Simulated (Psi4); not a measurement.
**C2H7AlO (SMILES C[CH2][AlH][OH]) at TPSSh/6-31G(d) (spherical functions)**

What is the energy change on altering one bond length of C2H7AlO at TPSSh/6-31G* (spherical functions)? The job is set up through an ASE script.

The results are computed with Psi4 1.11.

5 further runs of the same task are left out: 4 that didn't finish, 1 set aside as unsound or not needed. Runs told in other sessions of the task aren't counted.

### 1 Starting point

C2H7AlO: 11 atoms, total charge 0, spin state singlet. As SMILES, `C[CH2][AlH][OH]`. Geometry: relaxed at PBE0-D4/def2-TZVP. This is one conformer, not always the lowest.

Bond lengths: C1–C2 1.529 Å, C2–Al3 1.957 Å, Al3–O4 1.701 Å, C1–H5 1.094 Å, C1–H6 1.094 Å, C1–H7 1.094 Å, C2–H8 1.098 Å, C2–H9 1.098 Å, Al3–H10 1.582 Å, O4–H11 0.956 Å. Some angles: C1–C2–Al3 116.3°, C2–Al3–O4 121.1°, C1–C2–H8 110.2°, C1–C2–H9 110.2°, Al3–C2–H8 107.6°, Al3–C2–H9 107.6°, C2–C1–H5 111.7°, C2–C1–H6 112.3°, C2–C1–H7 111.7°, C2–Al3–H10 123.9°.

### 2 The energy at TPSSh/6-31G(d) (spherical functions)

File c2h7alo.xyz:

```xyz
11
C2H7AlO
C     -1.111600     0.829400     0.106400
C      0.175900     0.388000     0.802000
Al     1.254500    -0.947900    -0.137800
O      0.762600    -1.576800    -1.639300
H     -1.791000    -0.011900    -0.058700
H     -1.662600     1.575000     0.687600
H     -0.910600     1.273300    -0.872900
H     -0.049300    -0.010000     1.800700
H      0.818800     1.256800     0.997900
H      2.622300    -1.522700     0.412400
H     -0.043800    -1.310100    -2.077800
```

File c2h7alo_ase.py:

```python
import numpy as np
from ase.calculators.psi4 import Psi4
from ase.io import read

mol = read('c2h7alo.xyz')
calc = Psi4(atoms=mol, method='tpssh', basis='6-31G*', memory='2200MB', num_threads=1, charge=0, multiplicity=1, label='calc')
calc.psi4.set_options({'puream': True, 'e_convergence': 1e-09, 'd_convergence': 1e-08, 'scf_type': 'pk', 'dft_radial_points': 99, 'dft_spherical_points': 590})
mol.calc = calc

print(f'energy: {mol.get_potential_energy():.6f} eV')
```

Started as:

```bash
$ python c2h7alo_ase.py
```

calc.dat:

```text
[...]
  Running in c1 symmetry.
[...]
  Nuclear repulsion =  154.697806134129877
[...]
  Multiplicity = 1
[...]
  Nalpha       = 20
  Nbeta        = 20
[...]
    Number of basis functions: 74
[...]
   @RKS iter   1:  -397.63165381889252   -3.53832e-01   1.37937e-02 ADIIS/DIIS
[...]
   @RKS iter  11:  -398.11913849450661   -1.23350e-11   9.61252e-09 DIIS
[...]
    Orbital Energies [Eh]
    ---------------------
    Doubly Occupied:
       1A    -55.890807     2A    -19.048115     3A    -10.112701
       4A    -10.095899     5A     -4.060852     6A     -2.609167
       7A     -2.602315     8A     -2.599928     9A     -0.942954
      10A     -0.726670    11A     -0.590364    12A     -0.473326
      13A     -0.419463    14A     -0.403953    15A     -0.354684
      16A     -0.330125    17A     -0.329887    18A     -0.304715
      19A     -0.290250    20A     -0.246200
[...]
  @RKS Final Energy:  -398.11913849450661
   => Energetics <=
    Nuclear Repulsion Energy =            154.6978061341298769
    One-Electron Energy =                -855.5327233175059973
    Two-Electron Energy =                 339.6277582550948182
    DFT Exchange-Correlation Energy =     -36.9119795662253409
    Empirical Dispersion Energy =           0.0000000000000000
    VV10 Nonlocal Energy =                  0.0000000000000000
    Total Energy =                       -398.1191384945066147
[...]
 Multipole Moments:
 ------------------------------------------------------------------------------------
     Multipole            Electronic (a.u.)      Nuclear  (a.u.)        Total (a.u.)
 ------------------------------------------------------------------------------------
 L = 1.  Multiply by 2.5417464519 to convert [e a0] to [Debye]
 Dipole X            :          4.0745490           -4.6868172           -0.6122681
 Dipole Y            :         -4.2344630            4.7045078            0.4700448
 Dipole Z            :         -2.2490151            2.3355370            0.0865218
 Magnitude           :                                                    0.7767242
[...]
```

Standard output:

```text
energy: -10833.373561 eV
```

Wall time 1.7 min (1 thread of Intel Xeon Platinum 8175M at 2.50GHz (Skylake/Cascade Lake), shared host); peak memory 1.7 GiB.

### 3 The distorted shape: energy and gradient at TPSSh/6-31G(d) (spherical functions)

File c2h7alo.xyz:

```xyz
11
C2H7AlO
C     -1.497879     0.961830    -0.102296
C      0.175900     0.388000     0.802000
Al     1.254500    -0.947900    -0.137800
O      0.762600    -1.576800    -1.639300
H     -2.177279     0.120530    -0.267396
H     -2.048879     1.707430     0.478904
H     -1.296879     1.405730    -1.081596
H     -0.049300    -0.010000     1.800700
H      0.818800     1.256800     0.997900
H      2.622300    -1.522700     0.412400
H     -0.043800    -1.310100    -2.077800
```

File run.py:

```python
import numpy as np
from ase.calculators.psi4 import Psi4
from ase.io import read

a = read('c2h7alo.xyz')
calc = Psi4(atoms=a, method='tpssh', basis='6-31G*', memory='2200MB', num_threads=1, charge=0, multiplicity=1, label='calc')
calc.psi4.set_options({'puream': True, 'e_convergence': 1e-09, 'd_convergence': 1e-08, 'scf_type': 'pk', 'dft_radial_points': 99, 'dft_spherical_points': 590})
a.calc = calc

forces = a.get_forces()
print(f'energy: {a.get_potential_energy():.6f} eV')
print('forces / eV A^-1')
print(np.round(forces, 5))
```

Started as:

```bash
$ python run.py
```

calc.dat:

```text
[...]
  Running in c1 symmetry.
[...]
  Nuclear repulsion =  147.506337387437128
[...]
  Multiplicity = 1
[...]
  Nalpha       = 20
  Nbeta        = 20
[...]
    Number of basis functions: 74
[...]
   @RKS iter   1:  -397.65186522483560   -7.13048e-01   1.28455e-02 DIIS/ADIIS
[...]
   @RKS iter  11:  -398.06897172250564   -1.46088e-11   9.71566e-09 DIIS
[...]
    Orbital Energies [Eh]
    ---------------------
    Doubly Occupied:
       1A    -55.892916     2A    -19.044955     3A    -10.136273
       4A    -10.120891     5A     -4.062482     6A     -2.610843
       7A     -2.604037     8A     -2.601490     9A     -0.939799
      10A     -0.675147    11A     -0.617169    12A     -0.470864
      13A     -0.392364    14A     -0.382679    15A     -0.357096
      16A     -0.341483    17A     -0.315952    18A     -0.290337
      19A     -0.287434    20A     -0.252034
[...]
  @RKS Final Energy:  -398.06897172250564
   => Energetics <=
    Nuclear Repulsion Energy =            147.5063373874371280
    One-Electron Energy =                -841.2001839623619617
    Two-Electron Energy =                 332.4189854658705485
    DFT Exchange-Correlation Energy =     -36.7941106134513660
    Empirical Dispersion Energy =           0.0000000000000000
    VV10 Nonlocal Energy =                  0.0000000000000000
    Total Energy =                       -398.0689717225056370
[...]
 Multipole Moments:
 ------------------------------------------------------------------------------------
     Multipole            Electronic (a.u.)      Nuclear  (a.u.)        Total (a.u.)
 ------------------------------------------------------------------------------------
 L = 1.  Multiply by 2.5417464519 to convert [e a0] to [Debye]
 Dipole X            :          4.7145379           -5.3311018           -0.6165639
 Dipole Y            :         -4.4477409            4.9253912            0.4776503
 Dipole Z            :         -1.8938230            1.9874476            0.0936245
 Magnitude           :                                                    0.7855357
[...]
  -Total Gradient:
     Atom            X                  Y                   Z
    ------   -----------------  -----------------  -----------------
       1       -0.042589462905     0.013587740007    -0.024709913982
       2        0.046586197589    -0.014615549885     0.027337099315
       3        0.004373797876    -0.004069023354    -0.001450419332
       4       -0.009151201299     0.009797758963     0.005527357008
       5       -0.007483635585     0.006683852785    -0.005212987787
       6       -0.008378994718     0.000955756680    -0.007552989789
       7       -0.011061754518     0.001476432094    -0.001890138497
       8        0.011409151494    -0.002524098738     0.000812713723
       9        0.007894795094    -0.007588240977     0.004067208971
      10       -0.000951241865     0.000211052456    -0.000735580153
      11        0.009358827078    -0.003895936253     0.003843344101
[...]
```

On the terminal:

```text
energy: -10832.008454 eV
forces / eV A^-1
[[ 2.19004 -0.69871  1.27063]
 [-2.39556  0.75156 -1.40573]
 [-0.22491  0.20924  0.07458]
 [ 0.47057 -0.50382 -0.28423]
 [ 0.38482 -0.3437   0.26806]
 [ 0.43087 -0.04915  0.38839]
 [ 0.56882 -0.07592  0.09719]
 [-0.58668  0.12979 -0.04179]
 [-0.40597  0.3902  -0.20914]
 [ 0.04891 -0.01085  0.03783]
 [-0.48125  0.20034 -0.19763]]
```

Wall time 1.9 min (1 thread of Intel Xeon Platinum 8175M at 2.50GHz (Skylake/Cascade Lake), shared host); peak memory 1.6 GiB.

### 4 Summary of results

At TPSSh/6-31G* (spherical functions):

| quantity | value |
| --- | --- |
| first shape: total energy | -398.11914 Eh |
| first shape: dipole moment | 1.97 D |
| first shape: HOMO energy | -6.70 eV |
| first shape: LUMO energy | -0.58 eV |
| first shape: HOMO–LUMO gap | 6.12 eV |
| distorted shape: total energy | -398.06897 Eh |
| distorted shape: dipole moment | 2.00 D |
| distorted shape: HOMO energy | -6.86 eV |
| distorted shape: LUMO energy | -0.53 eV |
| distorted shape: HOMO–LUMO gap | 6.33 eV |
| distorted shape: largest force on an atom | 2.877 eV/Å |
| energy change with the C1–C2 bond stretched from 1.529 to 1.987 Å | 1.365 eV |

What this shows: With the C1–C2 bond stretched from 1.529 to 1.987 Å the energy rises by 1.37 eV (31 kcal/mol). The first shape isn't relaxed at this level, so the change isn't measured from a minimum.
